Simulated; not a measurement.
# Mn2Co3Ge: what a guessed cell relaxes into, part 2 of 4

Aim: relax a trial structure of Mn2Co3Ge and see where it ends.

DFT PBE, scalar-relativistic, plane waves, PAW.

## 3. Rough relaxation on the coarse mesh

The input, input.yaml:

```yaml
crystal:
  lattice:
    - [1.96026945, 1.1317621, 5.99471157]
    - [-1.96026945, 1.1317621, 5.99471157]
    - [0.0, -2.26352419, 5.99471157]
  atoms:
    - { symbol: Mn, position: [0.40417327, 0.40417327, 0.40417327], spin: 4.0 }
    - { symbol: Mn, position: [0.59582673, 0.59582673, 0.59582673], spin: 4.0 }
    - { symbol: Co, position: [0.10626366, 0.10626366, 0.10626366], spin: 3.0 }
    - { symbol: Co, position: [0.89373634, 0.89373634, 0.89373634], spin: 3.0 }
    - { symbol: Co, position: [0.5, 0.5, 0.5], spin: 3.0 }
    - { symbol: Ge, position: [0.0, 0.0, 0.0] }
basis:
  ecutwfc: 420
kpoints:
  mp_grid: { grid: [6, 6, 6] }
hamiltonian:
  xc: pbe
scf:
  occupations: { method: gaussian, width: 0.1 }
  lower_state_search: "off"
output:
  forces: true
  stress: true
  eigenvalues: true
  populations: true
magnetization:
  spin_polarized: true
relax:
  adjacent_minimum: "off"
  f_tol: 0.04
  max_steps: 70
  cell: { stress_tol: 0.4 }
```

On the command line:

```sh
$ dft run input.yaml --threads 4 --pin off --max-ram 8192MiB --backend cpu --events-out ev --progress --plain --runs-dir out
```

Standard output:

```text
Warning: RAYON_NUM_THREADS=4 ignored (pool sized by the plan → 4); use --threads N
basis.fft_grid_basis auto: the FFT boxes are laid along the combinations [[1, 0, -1], [0, 1, -1], [0, 0, 1]] of the cell's own vectors, 3.921, 3.921 and 6.408 Å long. The dense box has 27×27×45 points. Along the cell's own vectors, as sized, it would have 45×45×45, 2.78 times as many. Of the 12 symmetry operations that the crystal satisfies within crystal.symmetry.tolerance (time reversal apart; of a slab, those that keep its plane) the dense box along the cell's own vectors carries 12, and the one as laid loses 8 of those. basis.fft_grid_basis: typed keeps the cell's own vectors: state it where this run's energies or levels are differenced outside the engine with another run's, or held beside a run that keeps those vectors.
Engine: dft, x86_64-unknown-linux-gnu
Pseudopotentials: kind: paw
Pseudopotential: Mn, paw, valence charge 15, recommended cutoff 420 eV (normal), Mn.paw
Pseudopotential: Co, paw, valence charge 17, recommended cutoff 420 eV (normal), Co.paw
Pseudopotential: Ge, paw, valence charge 14, recommended cutoff 420 eV (normal), Ge.paw
Functional definition: PBE
  parameter kappa = 0.804
  parameter beta = 0.06672455060314922
  exchange = pbe_x(kappa = kappa, mu = beta*pi^2/3)
  correlation = pbe_c(beta = beta)
Crystal: 6 atoms, lattice volume = 79.798 Å³
Basis set: ecut = 420 eV, 1587 PW (Γ), FFT grids on a1−a3, a2−a3, a3, exchange–correlation on 54×54×90 points (8 copies of the dense FFT grid, shifted against one another)
Bands: 68, of which v1, the nominal top of the filled ones, is band 48 counted from 1 (47 counted from 0)
Symmetry: 12 space group operations
Space group: R-3m (ITA 166), of the structure as read, at distance tolerance 4.3e-5 Å
Magnetic group: BNS 166.97 (UNI 1327), of the structure as read, at distance tolerance 4.3e-5 Å
k-points: 32 of 216
Non-local potential: Mn, projectors of the file, l = 0: 3, l = 1: 2, l = 2: 3, l = 3: 1
Non-local potential: Co, projectors of the file, l = 0: 3, l = 1: 2, l = 2: 3, l = 3: 1
Non-local potential: Ge, projectors of the file, l = 0: 2, l = 1: 2, l = 2: 3, l = 3: 1
PAW form: soft (Blöchl's): semilocal exchange-correlation on the pseudo side does not see the compensation charge
PAW one-centre angular grid: Mn, 590 points (default); XC on 64 Gauss nodes
PAW one-centre angular grid: Co, 590 points (default); XC on 64 Gauss nodes
PAW one-centre angular grid: Ge, 590 points (default); XC on 64 Gauss nodes
Initial density: superposition of atomic densities (chi_scale 0.1, normalization cell)
Starting moments: Σ|m| = 17 μB on 5 of 6 sites
Initial wavefunctions: pseudopotential atomic-orbital guess
Functional: x = pbe(κ = 0.804, μ = 0.2195149727645171), c = pbe(β = 0.06672455060314922)
SCF iter   1: F=—  HF=-27460.956969 eV  |F-HF|=—  |Δ(HF+E_count)|=         —  Δρ=2.00e-1 (↑9.40e-2 ↓2.00e-1)  dr2=1.89e1  dr2_m=1.45e1  M=9.671 μB ∫|m|=10.217 μB  β_m=0.30  ethr=3.10e-3  ⟨swp⟩=5.1  Hψ=17352  notcnv=0  defer=62
preconditioner: auto → Kerker (q_TF=auto, 2.809 Å⁻¹)  [metal: Δε(μ)=0.008 eV  Ē_g=13.833 eV  σ=0.100 eV  W_gap=0.04  n_scr=28 (ndim 8)  ℏωp=30.8 eV  f_vac=0.000  D(μ)=6.72/eV (n_scr^D=84)]
spin=Collinear: Kerker preconditioning applied to the charge; magnetization (m = ρ↑ − ρ↓) channel mixes plain (no charge-response kernel on spin).
SCF iter   2: F=—  HF=-27460.066564 eV  |F-HF|=—  |Δ(HF+E_count)|=   8.90e-1  Δρ=1.35e-1 (↑1.35e-1 ↓1.30e-1)  dr2=6.26e0  dr2_m=1.10e1  M=9.703 μB ∫|m|=10.311 μB  β_m=0.30  ethr=3.10e-3  ⟨swp⟩=3.0  Hψ=9183  notcnv=0  defer=595
Mixer restart at iter 2: flushing history
spin-set hold released at iteration 2 (the charge has settled, or the pull on large starting moments outlasts its swing): the magnetisation degrees of freedom join the quasi-Newton model from the next iteration; the mixer history was flushed
SCF iter   3: F=—  HF=-27460.757015 eV  |F-HF|=—  |Δ(HF+E_count)|=   6.90e-1  Δρ=1.44e-1 (↑1.01e-1 ↓1.44e-1)  dr2=9.29e0  dr2_m=9.70e0  M=8.790 μB ∫|m|=9.444 μB  β_m=0.57  ethr=3.10e-3  ⟨swp⟩=2.8  Hψ=7586  notcnv=0  defer=582
SCF iter   4: F=—  HF=-27463.057958 eV  |F-HF|=—  |Δ(HF+E_count)|=    2.30e0  Δρ=1.44e-1 (↑1.43e-1 ↓1.44e-1)  dr2=3.65e1  dr2_m=4.22e0  M=7.528 μB ∫|m|=8.148 μB  β_m=0.14  ethr=3.10e-3  ⟨swp⟩=3.3  Hψ=8464  notcnv=0  defer=573
SCF iter   5: F=—  HF=-27461.470638 eV  |F-HF|=—  |Δ(HF+E_count)|=    1.59e0  Δρ=5.07e-2 (↑5.07e-2 ↓4.97e-2)  dr2=1.25e0  dr2_m=1.52e0  M=7.344 μB ∫|m|=7.964 μB  β_m=0.39  ethr=3.10e-3  ⟨swp⟩=3.0  Hψ=8827  notcnv=0  defer=616
SCF iter   6: F=—  HF=-27461.761040 eV  |F-HF|=—  |Δ(HF+E_count)|=   2.90e-1  Δρ=2.79e-2 (↑2.79e-2 ↓2.43e-2)  dr2=7.93e-1  dr2_m=2.83e-1  M=5.027 μB ∫|m|=5.751 μB  β_m=0.39  ethr=1.32e-3  ⟨swp⟩=2.4  Hψ=6553  notcnv=0  defer=617
SCF iter   7: F=—  HF=-27461.802711 eV  |F-HF|=—  |Δ(HF+E_count)|=   4.17e-2  Δρ=2.29e-2 (↑1.79e-2 ↓2.29e-2)  dr2=4.80e-1  dr2_m=1.83e-1  M=4.943 μB ∫|m|=5.586 μB  β_m=0.70  ethr=8.35e-4  ⟨swp⟩=2.0  Hψ=4952  notcnv=0  defer=625
SCF iter   8: F=—  HF=-27461.943504 eV  |F-HF|=—  |Δ(HF+E_count)|=   1.41e-1  Δρ=1.96e-2 (↑1.53e-2 ↓1.96e-2)  dr2=5.48e-1  dr2_m=8.18e-2  M=3.621 μB ∫|m|=4.212 μB  β_m=0.82  ethr=5.05e-4  ⟨swp⟩=2.0  Hψ=5181  notcnv=0  defer=628
SCF iter   9: F=—  HF=-27461.967743 eV  |F-HF|=—  |Δ(HF+E_count)|=   2.42e-2  Δρ=2.17e-2 (↑1.35e-2 ↓2.17e-2)  dr2=5.46e-1  dr2_m=5.02e-2  M=3.193 μB ∫|m|=3.722 μB  β_m=0.76  ethr=5.05e-4  ⟨swp⟩=2.6  Hψ=6370  notcnv=0  defer=628
SCF iter  10: F=—  HF=-27461.927607 eV  |F-HF|=—  |Δ(HF+E_count)|=   4.01e-2  Δρ=9.61e-3 (↑9.61e-3 ↓6.35e-3)  dr2=6.90e-2  dr2_m=3.13e-2  M=3.441 μB ∫|m|=3.880 μB  β_m=0.88  ethr=5.05e-4  ⟨swp⟩=2.1  Hψ=5453  notcnv=0  defer=628
SCF iter  11: F=—  HF=-27461.936798 eV  |F-HF|=—  |Δ(HF+E_count)|=   9.19e-3  Δρ=5.47e-3 (↑1.54e-3 ↓5.47e-3)  dr2=1.31e-2  dr2_m=7.24e-3  M=3.230 μB ∫|m|=3.585 μB  β_m=0.94  ethr=7.27e-5  ⟨swp⟩=1.5  Hψ=4623  notcnv=0  defer=628
SCF iter  12: F=—  HF=-27461.939593 eV  |F-HF|=—  |Δ(HF+E_count)|=   2.79e-3  Δρ=4.94e-3 (↑4.09e-3 ↓4.94e-3)  dr2=5.42e-2  dr2_m=1.96e-3  M=2.999 μB ∫|m|=3.291 μB  β_m=0.95  ethr=1.38e-5  ⟨swp⟩=2.1  Hψ=5698  notcnv=0  defer=627  recentre
SCF iter  13: F=—  HF=-27461.938107 eV  |F-HF|=—  |Δ(HF+E_count)|=   1.49e-3  Δρ=1.64e-3 (↑1.07e-3 ↓1.64e-3)  dr2=1.20e-3  dr2_m=9.39e-4  M=3.118 μB ∫|m|=3.439 μB  β_m=0.98  ethr=1.38e-5  ⟨swp⟩=1.8  Hψ=5433  notcnv=0  defer=624
SCF iter  14: F=—  HF=-27461.938278 eV  |F-HF|=—  |Δ(HF+E_count)|=   1.71e-4  Δρ=5.67e-4 (↑3.09e-4 ↓5.67e-4)  dr2=4.20e-4  dr2_m=3.28e-5  M=3.074 μB ∫|m|=3.383 μB  β_m=0.87  ethr=1.27e-6  ⟨swp⟩=2.0  Hψ=5455  notcnv=0  defer=624
SCF iter  15: F=—  HF=-27461.938217 eV  |F-HF|=—  |Δ(HF+E_count)|=   6.12e-5  Δρ=1.99e-4 (↑1.99e-4 ↓1.55e-4)  dr2=7.01e-5  dr2_m=3.16e-6  M=3.072 μB ∫|m|=3.378 μB  β_m=0.86  ethr=4.42e-7  ⟨swp⟩=2.1  Hψ=5272  notcnv=0  defer=624
SCF iter  16: F=—  HF=-27461.938062 eV  |F-HF|=—  |Δ(HF+E_count)|=   1.55e-4  Δρ=9.70e-5 (↑9.70e-5 ↓6.76e-5)  dr2=1.75e-5  dr2_m=4.20e-7  M=3.073 μB ∫|m|=3.380 μB  β_m=0.80  ethr=7.38e-8  ⟨swp⟩=2.0  Hψ=4269  notcnv=0  defer=624
SCF iter  17: F=—  HF=-27461.938061 eV  |F-HF|=—  |Δ(HF+E_count)|=   5.05e-7  Δρ=9.13e-5 (↑5.95e-5 ↓9.13e-5)  dr2=1.68e-5  dr2_m=3.82e-7  M=3.072 μB ∫|m|=3.379 μB  β_m=0.78  ethr=1.84e-8  ⟨swp⟩=2.3  Hψ=5128  notcnv=0  defer=624
SCF iter  18: F=—  HF=-27461.938061 eV  |F-HF|=—  |Δ(HF+E_count)|=   2.62e-7  Δρ=5.92e-5 (↑3.87e-5 ↓5.92e-5)  dr2=7.04e-6  dr2_m=1.73e-7  M=3.072 μB ∫|m|=3.379 μB  β_m=0.89  ethr=1.77e-8  ⟨swp⟩=1.0  Hψ=3728  notcnv=0  defer=624
SCF iter  19: F=—  HF=-27461.938061 eV  |F-HF|=—  |Δ(HF+E_count)|=   7.46e-8  Δρ=3.92e-5 (↑3.70e-5 ↓3.92e-5)  dr2=3.30e-6  dr2_m=7.07e-8  M=3.072 μB ∫|m|=3.379 μB  β_m=0.68  ethr=7.41e-9  ⟨swp⟩=1.0  Hψ=3746  notcnv=0  defer=624
SCF iter  20: F=—  HF=-27461.938061 eV  |F-HF|=—  |Δ(HF+E_count)|=   1.61e-7  Δρ=1.79e-5 (↑1.79e-5 ↓1.11e-5)  dr2=4.85e-7  dr2_m=2.50e-8  M=3.073 μB ∫|m|=3.379 μB  β_m=0.84  ethr=3.48e-9  ⟨swp⟩=1.0  Hψ=3728  notcnv=0  defer=624
SCF iter  21: F=—  HF=-27461.938061 eV  |F-HF|=—  |Δ(HF+E_count)|=   3.57e-8  Δρ=1.93e-5 (↑1.53e-5 ↓1.93e-5)  dr2=6.11e-7  dr2_m=2.44e-8  M=3.073 μB ∫|m|=3.379 μB  β_m=0.61  ethr=5.10e-10  ⟨swp⟩=2.0  Hψ=5051  notcnv=0  defer=624
SCF iter  22: F=-27461.938061 eV  HF=-27461.938061 eV  |F-HF|=7.31e-8  |Δ(HF+E_count)|=   4.46e-8  Δρ=7.38e-6 (↑7.38e-6 ↓6.32e-6)  dr2=8.60e-8  dr2_m=4.70e-9  M=3.072 μB ∫|m|=3.379 μB  ethr=1.05e-10  ⟨swp⟩=9.3  Hψ=21957  notcnv=0
SCF 1 converged in 22 iterations: F = -27461.938061 eV  dr2 = 8.60e-8
relax step   1: F+E_penalty+E_count = -27461.93806089 eV  Δ(F+E_penalty+E_count) = +0.000e0 eV  max|allowed force component| = 9.258e0 eV/Å  Δτ_max = 0.0000 Å  P = +38.941 GPa  Ω = 79.798 Å³  (22 SCF iters, dr2 threshold 1.00e-7 eV, accepted)
[... from here on, the SCF cycles and remarks between the steps are left out ...]
relax step   2: F+E_penalty+E_count = -27465.65682110 eV  Δ(F+E_penalty+E_count) = -3.719e0 eV  max|allowed force component| = 5.382e0 eV/Å  Δτ_max = 0.1060 Å  P = +13.678 GPa  Ω = 82.880 Å³  energy of the carried Pulay correction = -3.488e-3 eV  (24 SCF iters, dr2 threshold 6.00e-7 eV, accepted)
relax step   3: F+E_penalty+E_count = -27467.79009240 eV  Δ(F+E_penalty+E_count) = -2.133e0 eV  max|allowed force component| = 2.842e0 eV/Å  Δτ_max = 0.1767 Å  P = +11.425 GPa  Ω = 80.744 Å³  energy of the carried Pulay correction = -1.085e-3 eV  (19 SCF iters, dr2 threshold 6.00e-7 eV, accepted)
relax step   4: F+E_penalty+E_count = -27468.75675332 eV  Δ(F+E_penalty+E_count) = -9.667e-1 eV  max|allowed force component| = 1.777e-1 eV/Å  Δτ_max = 0.1961 Å  P = +4.945 GPa  Ω = 82.413 Å³  energy of the carried Pulay correction = -2.968e-3 eV  (15 SCF iters, dr2 threshold 6.00e-7 eV, accepted)
relax step   5: F+E_penalty+E_count = -27468.80041815 eV  Δ(F+E_penalty+E_count) = -4.366e-2 eV  max|allowed force component| = 3.289e-1 eV/Å  Δτ_max = 0.0337 Å  P = -0.787 GPa  Ω = 85.845 Å³  energy of the carried Pulay correction = -6.722e-3 eV  (16 SCF iters, dr2 threshold 6.00e-7 eV, accepted)
relax step   6: F+E_penalty+E_count = -27468.82668605 eV  Δ(F+E_penalty+E_count) = -2.627e-2 eV  max|allowed force component| = 1.644e-1 eV/Å  Δτ_max = 0.0163 Å  P = -0.008 GPa  Ω = 85.296 Å³  energy of the carried Pulay correction = -6.132e-3 eV  (12 SCF iters, dr2 threshold 6.00e-7 eV, accepted)
relax step   7: F+E_penalty+E_count = -27468.83851567 eV  Δ(F+E_penalty+E_count) = -1.183e-2 eV  max|allowed force component| = 3.006e-2 eV/Å  Δτ_max = 0.0257 Å  P = +0.018 GPa  Ω = 85.186 Å³  energy of the carried Pulay correction = -6.013e-3 eV  (12 SCF iters, dr2 threshold 6.00e-7 eV, accepted)
relax step   8: F+E_penalty+E_count = -27468.86389492 eV  Δ(F+E_penalty+E_count) = -2.538e-2 eV  max|allowed force component| = 3.585e-2 eV/Å  Δτ_max = 0.0000 Å  P = +0.588 GPa  Ω = 85.186 Å³  stress off target by 1.29e0 GPa  SCF on the basis re-selected at this cell (its energy is not comparable with the rows above)  (13 SCF iters)
relax step   9: F+E_penalty+E_count = -27468.86793855 eV  Δ(F+E_penalty+E_count) = -4.044e-3 eV  max|allowed force component| = 1.059e-2 eV/Å  Δτ_max = 0.0133 Å  P = +0.116 GPa  Ω = 85.498 Å³  energy of the carried Pulay correction = -1.902e-4 eV  (9 SCF iters, dr2 threshold 6.00e-7 eV, accepted)
relax step  10: F+E_penalty+E_count = -27468.86837865 eV  Δ(F+E_penalty+E_count) = -4.401e-4 eV  max|allowed force component| = 2.608e-3 eV/Å  Δτ_max = 0.0045 Å  P = -0.016 GPa  Ω = 85.556 Å³  energy of the carried Pulay correction = -2.245e-4 eV  (10 SCF iters, dr2 threshold 4.02e-7 eV, accepted)
relax step  11: F+E_penalty+E_count = -27468.86865374 eV  Δ(F+E_penalty+E_count) = -2.751e-4 eV  max|allowed force component| = 2.641e-3 eV/Å  Δτ_max = 0.0000 Å  P = -0.018 GPa  Ω = 85.556 Å³  stress off target by 3.63e-2 GPa  SCF on the basis re-selected at this cell (its energy is not comparable with the rows above)  (9 SCF iters)
basis re-selected at this cell: Δ(F+E_penalty+E_count) = -2.751e-4 eV, ΔP = -0.003 GPa vs the last step (what re-selecting the basis moved, of the pressure what is left beyond the Pulay correction that the steps carried, after the strain that the cell walked since its last selection, with what the two solves' SCF thresholds leave and, on support functions, any second-order correction that the steps lacked; it is no measure of the basis error at this ecutwfc). This SCF's stress stands 3.63e-2 GPa from its target on what of the cell is left free (relax.cell.stress_tol is 4.00e-1 GPa) and its largest allowed force component is 2.64e-3 eV/Å (relax.f_tol is 4.00e-2 eV/Å): within both
SCF converged after 9 iterations
Magnetization: 10.8942 μB (52.9471 up, 42.0529 down)
Absolute magnetization: 11.6530 μB (∫|ρ↑−ρ↓|, with the PAW one-centre terms)
Spin contamination: 0.2383 ħ² per cell (⟨S²⟩ above its minimum at these occupations)
Per-site moments (μB) at R_I (Å): [(2.8435050679954523, 0.9616469529758092), (2.843505067995447, 0.961646952975807), (1.6429576644313324, 0.9743747691149407), (1.6429576644313322, 0.9743747691149393), (1.7980175045992721, 0.961646952975807), (-0.1358748027305644, 1.0072147039255843)]
Free energy (F): -27468.868654 eV
Harris-Foulkes:  -27468.868654 eV  (|F-HF|=6.88e-10)
Internal energy: -27468.838621 eV  (E = F + TS)
E sigma→0 (E₀):  -27468.853637 eV
Entropy (-TS):   -0.030033 eV (-5.005 meV/atom)
Fermi energy:    14.121493 eV
--- Per-component energies (eV) ---
  E_band       = -1524.757235
  E_kinetic    = 2081.090470
  E_local      = -16562.490317  (includes V_loc(G=0)·N_el)
  E_nonlocal   = 2277.783264
  E_hartree    = 7019.473643
  E_xc         = -776.859714
  E_vxc        = -966.987117  (∫ρ·V_xc dr)
  E_paw        = -9175.547473  (= ΣΔE_a)
  E_vpaw       = -2393.103537  (= ΣTr[D̂ρ^β])
  E_aug_tail   = 0.000588  (compensation charges beyond the density's cutoff)
  E_ewald      = -12332.289083
  E_smearing   = -0.030033  (= −TS)
  E_closure    = -0.000000  (closes the sum)
  Σ components = -27468.868654   (vs F -27468.868654, Δ=0.00e0)
--- Forces (eV/Å), atoms counted from 1 ---
  atom   1  Mn     0.00000000    -0.00000000    -0.00264077
  atom   2  Mn     0.00000000     0.00000000     0.00264077
  atom   3  Co    -0.00000000    -0.00000000    -0.00088183
  atom   4  Co     0.00000000     0.00000000     0.00088183
  atom   5  Co     0.00000000     0.00000000     0.00000000
  atom   6  Ge    -0.00000000    -0.00000000    -0.00000000
  max |Σ_I F_I| component: 9.25e-18 eV/Å
--- Stress (GPa, compression-positive) ---
       -0.036300       0.000000       0.000000
        0.000000      -0.036300       0.000000
        0.000000       0.000000       0.017714
  P = ⅓ Tr σ = -0.0183 GPa (-0.183 kbar)
--- Band table (eV; the first three rows and the last of 64) ---
  k-point 0 ↑: bands = ["-82.1018", "-81.7371", "-81.7344", "-66.3941", "-66.3885", "-45.4288", "-45.4288", "-45.2841", "-45.0569", "-45.0324", "-44.9991", "-44.9991", "-44.9498", "-44.9498", "-35.2160", "-35.2160", "-35.2005", "-35.2005", "-35.0594", "-35.0226", "-10.0324", "-10.0324", "-10.0142", "-9.9831", "-9.9831", "3.4886", "7.9093", "8.7141", "10.0680", "10.0680", "10.3284", "10.3284", "10.5416", "10.6640", "10.6640", "10.6738", "11.3437", "11.3437", "11.5112", "11.5112", "12.2045", "12.2045", "12.4089", "12.5258", "12.5686", "12.5686", "12.8446", "12.8446", "13.2570", "13.3366", "13.3366", "13.5410", "13.5410", "18.0633", "18.0633", "19.3749", "19.8744", "20.0004", "20.9126", "20.9126", "22.5761", "22.5761", "22.7718", "22.7718", "23.8114", "25.2492", "25.9023", "25.9614"]
[... 3 lines left out ...]
--- Relaxed structure (9 steps of the walk, 9 accepted, 2 SCFs on fresh bases) ---
  F+E_penalty+E_count = -27468.86865374 eV   max|allowed force component| = 2.641e-3 eV/Å   (the final SCF, on the basis selected at the relaxed cell)
  cell:  # Å, volume = 85.5563 Å³
    - [1.9155230710719935, 1.1059277625937565, 6.731108277328426]
    - [-1.9155230710719935, 1.1059277625937565, 6.731108277328426]
    - [2.2188086071343003e-17, -2.2118555195733065, 6.731108278250845]
  atoms:
    - { symbol: Mn, position: [0.3845526747161364, 0.3845526747161364, 0.3845526747161365] }
    - { symbol: Mn, position: [0.6154473252838634, 0.6154473252838634, 0.6154473252838635] }
    - { symbol: Co, position: [0.12561146170346393, 0.1256114617034639, 0.12561146170346396] }
    - { symbol: Co, position: [0.8743885382965358, 0.8743885382965358, 0.8743885382965358] }
    - { symbol: Co, position: [0.49999999999999994, 0.49999999999999994, 0.5000000000000001] }
    - { symbol: Ge, position: [5.144455754947479e-19, 5.144455754947456e-19, 5.144455768095655e-19] }
--- Löwdin populations: 6 sites ---
  site symbol       q [e]    m [muB]
     0     Mn     14.5080     3.1633
     1     Mn     14.5080     3.1633
     2     Co     16.7233     1.6270
     3     Co     16.7233     1.6270
     4     Co     16.8177     1.8110
     5     Ge     14.8234    -0.3612
  spilling = 0.009434 (of n_electrons = 95.000000)
```

Wall time 2.4 min (4 threads of Intel Xeon at 2.70GHz, shared host); peak memory 0.72 GiB.

Relaxation path:

| step | energy from step 1 (eV/cell) | largest force component (eV/Å) | pressure (GPa) | volume (Å³) |
| --- | --- | --- | --- | --- |
| 1 | 0.0000 | 9.2578 | 38.94 | 79.80 |
| 2 | -3.7188 | 5.3823 | 13.68 | 82.88 |
| 3 | -5.8520 | 2.8416 | 11.43 | 80.74 |
| 4 | -6.8187 | 0.1777 | 4.95 | 82.41 |
| 5 | -6.8624 | 0.3290 | -0.79 | 85.85 |
| 6 | -6.8886 | 0.1644 | -0.01 | 85.30 |
| 7 | -6.9005 | 0.0301 | 0.02 | 85.19 |
| 8 | -6.9258 | 0.0358 | 0.59 | 85.19 |
| 9 | -6.9299 | 0.0106 | 0.12 | 85.50 |
| 10 | -6.9303 | 0.0026 | -0.02 | 85.56 |
| 11 | -6.9306 | 0.0026 | -0.02 | 85.56 |

Step 1 is the start. Steps 8, 11 each repeat the geometry before them on a plane-wave basis chosen anew, so the energy can jump there without any move.

Lengths and angles in the start's conventional setting:

|  | before | after | change |
| --- | --- | --- | --- |
| a (Å) | 3.921 | 3.831 | -2.3 % |
| b (Å) | 3.921 | 3.831 | -2.3 % |
| c (Å) | 17.984 | 20.193 | +12.3 % |
| volume (Å³/atom) | 13.30 | 14.26 | +7.2 % |
| shortest distance (Å) | 1.723 | 2.331 | +35.3 % |
| space group (0.01 Å) | R-3m | R-3m | same |

Forces and stress were held to the start's 12 operations: a distortion of lower symmetry was not tested.

Site by site:

| atom | moment in the atom's sphere (μB) | Löwdin electrons |
| --- | --- | --- |
| Mn1 | 2.84 | 14.51 |
| Mn2 | 2.84 | 14.51 |
| Co3 | 1.64 | 16.72 |
| Co4 | 1.64 | 16.72 |
| Co5 | 1.80 | 16.82 |
| Ge6 | -0.14 | 14.82 |

The Löwdin counts miss 0.90 of the 95 electrons, which the atomic orbitals do not span, so they are no charges.

(Part 2 of 4 ends here.)
